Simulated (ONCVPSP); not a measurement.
**Pseudopotential generation for zinc: ONCV, PBE**

Do these settings give a usable potential? It is generated, then checked for transferability, scattering, ghosts and hardness.

Program: ONCVPSP 4.0.1.1 (patched build). Reference atom: PBE, scalar-relativistic, spherical and spin-unpolarised. All values are calculated.

## Step 1: The design

The settings as typed:

```json
{
  "element": "zinc (Zn, Z = 30)",
  "type": "optimised norm-conserving Vanderbilt (ONCV)",
  "frozen core": "[Ne]",
  "valence charge": "20",
  "reference configuration": "3s2 3p6 3d10 4s2",
  "partial waves": "3s+4s: rc 0.95 bohr, ncon 4, nbas 9, qcut 9.7 1/bohr, 2 projectors; 3p: rc 0.65 bohr, ncon 3, nbas 8, qcut 15.2 1/bohr, 2 projectors, debl 0.6 Ha; 3d: rc 1.00 bohr, ncon 3, nbas 7, qcut 12.8 1/bohr, 2 projectors, debl 1.7 Ha",
  "local potential": "polynomial inside 0.55 bohr (lpopt 5, dvloc0 -1 Ha)",
  "core correction": "Teter function, fcfact 2.25, rcfact 1.35"
}
```

## Step 2: The generation run

Input file Zn.dat:

```
# ATOM AND REFERENCE CONFIGURATION
# atsym  z   nc   nv     iexc    psfile
  Zn 30.00    3    4        4      upf
#
#   n    l    f
    1    0    2.00
    2    0    2.00
    2    1    6.00
    3    0    2.00
    3    1    6.00
    3    2   10.00
    4    0    2.00
#
# PSEUDOPOTENTIAL AND OPTIMIZATION
# lmax
    2
#
#   l,   rc,      ep,       ncon, nbas, qcut
    0    0.95    0.00    4    9    9.70
    1    0.65    0.00    3    8   15.20
    2    1.00    0.00    3    7   12.80
#
# LOCAL POTENTIAL
# lloc, lpopt,  rc(5),   dvloc0
    4    5    0.55   -1.00
#
# VANDERBILT-KLEINMAN-BYLANDER PROJECTORs
# l, nproj, debl
    0    2    2.40
    1    2    0.60
    2    2    1.70
#
# MODEL CORE CHARGE
# icmod, fcfact, rcfact
    3    2.25    1.35
#
# LOG DERIVATIVE ANALYSIS
# epsh1, epsh2, depsh
   -6.00    5.00    0.04
#
# OUTPUT GRID
# rlmax, drl
    6.00    0.01
#
# TEST CONFIGURATIONS
# ncnf
    4
# nvcnf
#   n    l    f
    4
    3    0    2.00
    3    1    6.00
    3    2   10.00
    4    0    1.00
#
    4
    3    0    2.00
    3    1    6.00
    3    2   10.00
    4    0    0.00
#
    4
    3    0    2.00
    3    1    6.00
    3    2    9.00
    4    0    0.00
#
    5
    3    0    2.00
    3    1    6.00
    3    2   10.00
    4    0    0.00
    4    1    2.00
#
```

Started as:

```
$ oncvpsp.x < Zn.dat > Zn.out
```

The output, Zn.out (without the consistency checks and plot data):

```text
ONCVPSP  (Optimized Norm-Conservinng Vanderbilt PSeudopotential)
scalar-relativistic version 4.0.1.1, modified

#   n    l    f        energy (Ha)
    1    0    2.00    -3.5006446E+02
    2    0    2.00    -4.2567923E+01
    2    1    6.00    -3.6897366E+01
    3    0    2.00    -4.7492011E+00
    3    1    6.00    -3.0649849E+00
    3    2   10.00    -3.7265387E-01
    4    0    2.00    -2.1971926E-01

Reference configufation results
  iterations    29
  all-electron total energy (Ha)   -1.79601874D+03

Begin loop to  construct optimized pseudo wave functions
and semi-local pseudopoentials for all angular momenta

Calculating optimized projector #   1

 for l=   0

    Fraction of norm inside rc  0.859528
    Optimizing pswf for qcut=   9.72 a_B^-1,  ecut=  47.25 Ha
    Residual kinetic energy error=  7.10D-04 Ha

    Energy error per electron        Cutoff
         Ha          eV             Ha
         0.01000     0.27211       34.02
         0.00100     0.02721       45.12
         0.00010     0.00272      226.92
         0.00001     0.00027      280.72

Calculating optimized projector #   2

 for l=   0

    Fraction of norm inside rc  0.025755
    Optimizing pswf for qcut=   9.72 a_B^-1,  ecut=  47.25 Ha
    Residual kinetic energy error=  1.36D-04 Ha

    Energy error per electron        Cutoff
         Ha          eV             Ha
         0.01000     0.27211       12.11
         0.00100     0.02721       37.49
         0.00010     0.00272       49.04
         0.00001     0.00027      126.70

WARNING wellstate: negative energy specified for n= 4 l=  1
WARNING scattering state with energy  0.25000000
WARNING will be used for the first projector

   Wellstate for l =  1  n =  4
     eigenvalue =   0.2500
     asymptotic potential =   0.7500
     half-point radius =  3.2380

Calculating optimized projector #   1

 for l=   1

    Fraction of norm inside rc  0.464748
    Optimizing pswf for qcut=  15.20 a_B^-1,  ecut= 115.47 Ha
    Residual kinetic energy error=  8.94D-05 Ha

    Energy error per electron        Cutoff
         Ha          eV             Ha
         0.01000     0.27211       42.53
         0.00100     0.02721       90.90
         0.00010     0.00272      114.61
         0.00001     0.00027      497.43

Calculating optimized projector #   2

 for l=   1

    Fraction of norm inside rc  0.028513
    Optimizing pswf for qcut=  15.20 a_B^-1,  ecut= 115.47 Ha
    Residual kinetic energy error=  1.04D-05 Ha

    Energy error per electron        Cutoff
         Ha          eV             Ha
         0.01000     0.27211       27.56
         0.00100     0.02721       40.21
         0.00010     0.00272       90.35
         0.00001     0.00027      117.49

   Wellstate for l =  2  n =  4
     eigenvalue =   1.3273
     asymptotic potential =   1.8273
     half-point radius =  2.5308

Calculating optimized projector #   1

 for l=   2

    Fraction of norm inside rc  0.674502
    Optimizing pswf for qcut=  12.80 a_B^-1,  ecut=  81.88 Ha
    Residual kinetic energy error=  2.33D-04 Ha

    Energy error per electron        Cutoff
         Ha          eV             Ha
         0.01000     0.27211       64.77
         0.00100     0.02721       75.03
         0.00010     0.00272      137.34

Calculating optimized projector #   2

 for l=   2

    Fraction of norm inside rc  0.100701
    Optimizing pswf for qcut=  12.80 a_B^-1,  ecut=  81.88 Ha
    Residual kinetic energy error=  1.42D-04 Ha

    Energy error per electron        Cutoff
         Ha          eV             Ha
         0.01000     0.27211       60.96
         0.00100     0.02721       73.24
         0.00010     0.00272       83.97
         0.00001     0.00027      161.16

Construct Vanderbilt / Kleinmman-Bylander projectors

B matrix Hermiticity error, ll=   0
   1   2    5.7827E-04

  Orthonormal projector coefficients  3.3260E+01  4.7398E+00

B matrix Hermiticity error, ll=   1
   1   2    4.5576E-04

  Orthonormal projector coefficients  2.0915E+01  2.5736E+00

B matrix Hermiticity error, ll=   2
   1   2    2.6827E-04

  Orthonormal projector coefficients -8.3024E+00 -7.4963E+00

Model core correction analysis
  based on d2Exc/dn_idn_j

d2excae - all-electron derivatives

   -4.422430D-02   -4.108143D-02   -3.009841D-02   -1.791750D-03
   -4.108160D-02   -3.956075D-02   -2.971718D-02   -2.123797D-03
   -3.009875D-02   -2.971738D-02   -2.747084D-02   -6.134413D-03
   -1.791628D-03   -2.123548D-03   -6.133193D-03   -3.284590D-02

d2excps - pseudofunction derivatives with no core correction

   -5.036767D-02   -4.185819D-02   -3.204228D-02   -2.314925D-03
   -4.185929D-02   -4.021538D-02   -3.255511D-02   -2.215459D-03
   -3.204296D-02   -3.255526D-02   -2.894504D-02   -6.140402D-03
   -2.314716D-03   -2.215212D-03   -6.139183D-03   -3.288391D-02

rms 2nd derivative error    2.027661E-03

rmatch, rhocmatch    0.3403   83.0774

Teter function model core charge with specified parameters

d2excps - pseudofunction derivatives with core correction

   -4.160317D-02   -3.938340D-02   -3.133858D-02   -1.771639D-03
   -3.938342D-02   -3.880361D-02   -3.187882D-02   -2.069124D-03
   -3.133872D-02   -3.187895D-02   -2.850250D-02   -6.102104D-03
   -1.771507D-03   -2.068871D-03   -6.100885D-03   -3.285025D-02

rms 2nd derivative error    1.291913E-03

Pseudoatom total energy -223.986928

Diagnostic tests using Vanderbilt-Kleinman-Bylander pseudopotentials
  1 or more projectors used as specified by nproj input data

   l    rcore       rmatch      e in        delta e   norm test  slope test

   0   0.9522510   0.9811634  -4.7492011  -0.0000156   1.0002468   1.0002568
   0   0.9522510   0.9811634  -0.2197193   0.0000122   1.0001060   1.0000932

   1   0.6532489   0.6730829  -3.0649849  -0.0000113   1.0002407   1.0004943
   1   0.6532489   0.6730829   0.2500000   0.0004578   1.0006163   1.0006163

   2   1.0049241   1.0354358  -0.3726539  -0.0002220   1.0000981   0.9998691
   2   1.0049241   1.0354358   1.3273461  -0.0000274   1.0003392   1.0003392

 Testing for bound ghosts
   n   l    E NL Schr. Eq   E Basis Diag.   E Cutoff

   1   0       -4.749217       -4.749166    385.44
   2   0       -0.219707        0.243548    385.44

   2   1       -3.064996       -3.042063    706.41

   3   2       -0.372876       -0.359042    255.48

 Testing for highly-localized positive-energy ghosts
       l    <radius>/rc     E Basis Diag.   E Cutoff

       0        0.822797       16.594098    385.44  WARNING - GHOST(+)

Test configuration 0

   n   l     f        eae           eps        diff
   1   0  2.0000 -350.06445616
   2   0  2.0000  -42.56792348
   2   1  6.0000  -36.89736575
   3   0  2.0000   -4.74920109   -4.74921664   -1.56D-05
   3   1  6.0000   -3.06498485   -3.06499611   -1.13D-05
   3   2 10.0000   -0.37265387   -0.37287592   -2.22D-04
   4   0  2.0000   -0.21971926   -0.21970707    1.22D-05

    Total energies and differences
      AE_ref= -1.79601874D+03  AE_tst= -1.79601874D+03  dif=  0.00D+00
      PS_ref= -2.23986928D+02  PS_tst= -2.23986928D+02  dif= -8.24D-13
      PSP excitation error=  8.24D-13

Test configuration 1

   n   l     f        eae           eps        diff
   1   0  2.0000 -350.42135238
   2   0  2.0000  -42.91734076
   2   1  6.0000  -37.24740084
   3   0  2.0000   -5.10449800   -5.10445836    3.96D-05
   3   1  6.0000   -3.42081080   -3.42064144    1.69D-04
   3   2 10.0000   -0.72618666   -0.72658816   -4.02D-04
   4   0  1.0000   -0.51441851   -0.51434309    7.54D-05

    Total energies and differences
      AE_ref= -1.79601874D+03  AE_tst= -1.79565534D+03  dif=  3.63D-01
      PS_ref= -2.23986928D+02  PS_tst= -2.23623528D+02  dif=  3.63D-01
      PSP excitation error=  1.20D-06

Test configuration 2

   n   l     f        eae           eps        diff
   1   0  2.0000 -350.83756540
   2   0  2.0000  -43.32207430
   2   1  6.0000  -37.65307431
   3   0  2.0000   -5.51656336   -5.51657284   -9.48D-06
   3   1  6.0000   -3.83325218   -3.83289025    3.62D-04
   3   2 10.0000   -1.13393886   -1.13463008   -6.91D-04

    Total energies and differences
      AE_ref= -1.79601874D+03  AE_tst= -1.79497759D+03  dif=  1.04D+00
      PS_ref= -2.23986928D+02  PS_tst= -2.22945835D+02  dif=  1.04D+00
      PSP excitation error=  6.07D-05

Test configuration 3

   n   l     f        eae           eps        diff
   1   0  2.0000 -351.62881192
   2   0  2.0000  -44.13272502
   2   1  6.0000  -38.46184034
   3   0  2.0000   -6.28704514   -6.28854947   -1.50D-03
   3   1  6.0000   -4.59603184   -4.59682347   -7.92D-04
   3   2  9.0000   -1.86385530   -1.86360689    2.48D-04

    Total energies and differences
      AE_ref= -1.79601874D+03  AE_tst= -1.79348800D+03  dif=  2.53D+00
      PS_ref= -2.23986928D+02  PS_tst= -2.21455709D+02  dif=  2.53D+00
      PSP excitation error= -4.78D-04

Test configuration 4

   n   l     f        eae           eps        diff
   1   0  2.0000 -350.21604895
   2   0  2.0000  -42.71095893
   2   1  6.0000  -37.04090446
   3   0  2.0000   -4.90057080   -4.90077360   -2.03D-04
   3   1  6.0000   -3.21675514   -3.21667327    8.19D-05
   3   2 10.0000   -0.52061130   -0.52110539   -4.94D-04
   4   1  2.0000   -0.10519490   -0.10518194    1.30D-05

    Total energies and differences
      AE_ref= -1.79601874D+03  AE_tst= -1.79563073D+03  dif=  3.88D-01
      PS_ref= -2.23986928D+02  PS_tst= -2.23598910D+02  dif=  3.88D-01
      PSP excitation error= -7.02D-07
```

It took 6.3 s on 1 thread of Neoverse-N1, shared host.

The projector energies used in the p channel were -3.065, 0.250 Ha; the program set a typed value aside.

All-electron and pseudo partial waves u(r) = r·R(r), from the program's wave files:

```
r (bohr)    3p AE   3p PS
   0.050  -0.3581  0.0218
   0.100  -0.6510  0.0861
   0.150  -0.6157  0.1898
   0.200  -0.3538  0.3265
   0.250   0.0037  0.4869
   0.300   0.3641  0.6596
   0.350   0.6776  0.8309
   0.400   0.9228  0.9865
   0.450   1.0981  1.1146
   0.500   1.2079  1.2066
   0.550   1.2637  1.2600
   0.600   1.2766  1.2754
   0.650   1.2568  1.2565
   0.700   1.2140  1.2137
   0.750   1.1555  1.1553
   0.800   1.0873  1.0871
   0.850   1.0137  1.0135
   0.900   0.9381  0.9379
   0.950   0.8629  0.8627
   1.000   0.7897  0.7896
   1.050   0.7198  0.7197
   1.100   0.6537  0.6536
   1.150   0.5920  0.5919
   1.200   0.5348  0.5347
   1.250   0.4820  0.4819
   1.300   0.4336  0.4335
```

Densities times 4π (e/bohr³); a dash where the program caps the true core:

```
r (bohr)  pseudo valence  true core  model core
   0.050           16.83          –         180
   0.150           28.32          –         133
   0.250           53.78      398.2        71.2
   0.350           82.93      69.82        26.4
   0.450           95.65      10.97       6.149
   0.550           84.66      1.654      0.7105
   0.650           61.04     0.2439     0.01317
   0.750           38.72    0.03592     0.00371
   0.850           23.32   0.005291   0.0009647
   0.950           14.21  0.0007867   6.804e-05
   1.050           8.954  0.0001182   0.0001221
   1.150           5.775  1.795e-05   3.379e-07
   1.250            3.83  2.735e-06   1.826e-05
```

## Step 3: Transferability, from the output's test configurations

The tests as a table, with energies relative to 3s2 3p6 3d10 4s2.

```tsv
valence configuration	charge	ΔE all-electron (eV)	error AE − PS (meV)
3s2 3p6 3d10 4s1	+1	9.889	0.0
3s2 3p6 3d10 4s0	+2	28.331	+1.7
3s2 3p6 3d9 4s0	+3	68.865	-13
3s2 3p6 3d10 4s0 4p2	0	10.558	0.0
```

## Step 4: Logarithmic derivatives

Taken from the files of the generation run. The phase is arctan(r·R′/R) of the radial function R, unwrapped, with energies in Ha. A pole is an energy at which the radial function vanishes at the test radius. The pseudo phase is shifted by a multiple of π to meet the all-electron one at the reference energy. Levels narrower than the energy grid can be missing from the poles. The last column is the largest difference on the grid between −0.5 and +0.5 Ha.

| channel | radius (bohr) | reference (Ha) | poles AE | poles PS | window around the reference with phases within 0.05 rad (Ha) | largest difference near zero (rad) |
| --- | --- | --- | --- | --- | --- | --- |
| s | 0.96 | -0.22 | -2.45 | -2.45 | the whole range | 0.000 |
| p | 0.66 | -3.06 | none | none | the whole range | 0.000 |
| d | 1.02 | -0.37 | 1.51 | 1.51 | the whole range | 0.000 |

Phases (rad) along the scan:

```
E (Ha)    p AE    p PS    s AE    s PS
 -5.96  -0.379  -0.379  -0.757  -0.757
 -5.40  -0.517  -0.517  -1.049  -1.049
 -4.84  -0.643  -0.643  -1.234  -1.234
 -4.28  -0.754  -0.754  -1.356  -1.356
 -3.72  -0.852  -0.852  -1.442  -1.442
 -3.16  -0.937  -0.936  -1.507  -1.507
 -2.60  -1.010  -1.010  -1.558  -1.558
 -2.04  -1.073  -1.073  -1.601  -1.601
 -1.48  -1.128  -1.128  -1.639  -1.639
 -0.92  -1.177  -1.177  -1.674  -1.674
 -0.36  -1.219  -1.219  -1.706  -1.706
  0.20  -1.257  -1.257  -1.738  -1.738
  0.76  -1.290  -1.290  -1.771  -1.771
  1.32  -1.320  -1.320  -1.805  -1.805
  1.88  -1.347  -1.347  -1.842  -1.842
  2.44  -1.372  -1.372  -1.883  -1.884
  3.00  -1.394  -1.394  -1.931  -1.932
  3.56  -1.415  -1.415  -1.988  -1.989
  4.12  -1.434  -1.434  -2.057  -2.059
  4.68  -1.452  -1.452  -2.145  -2.149
```

## Step 5: Convergence and ghost test

From the same output: the cutoffs (Ha) at which the residual kinetic energy of the hardest occupied pseudo-wave falls to 1 and 0.1 mHa per electron are 91 Ha and 227 Ha.

The program's own ghost test: no bound ghost flagged; GHOST(+) flagged for s at 451.5 eV.

Cutoff (Ha) at which the first wave of each channel reaches a given error (Ha per electron):

```
  error      s      p      d
1.0e-02   34.0   42.5   64.8
3.2e-03   39.8   77.7   70.1
1.0e-03   45.1   90.9   75.0
3.2e-04   94.5  102.7   80.8
1.0e-04  226.9  114.6  137.3
3.2e-05  259.3  232.6  215.7
```

## Step 6: Results

| quantity | value |
| --- | --- |
| cutoffs for 1 and 0.1 mHa per electron, occupied waves | 91 Ha and 227 Ha |
| bound ghosts | none found |
| GHOST(+) flags | s at 452 eV |
| largest test error (AE − PS) | -13 meV, for 3s2 3p6 3d9 4s0 |
| largest phase difference near zero energy, channels read | 0.000 rad |
| rms error of d²Exc/dn², without and with the model core | 2.03 and 1.29 mHa |
| projector energies reset by the program | p: -3.065, 0.250 Ha |

In words: By total energies transferability is good: the largest error is 13 meV on 68.9 eV, for 3s2 3p6 3d9 4s0. It counts as very hard, with 91 Ha needed at the looser tolerance. At the looser tolerance the 3p wave is the slowest; 3d needs 75 Ha. No bound ghost shows below the valence levels. Near zero energy the phases of the channels with partial waves agree within 0.001 rad. The program also flags highly localised states, GHOST(+) (s).
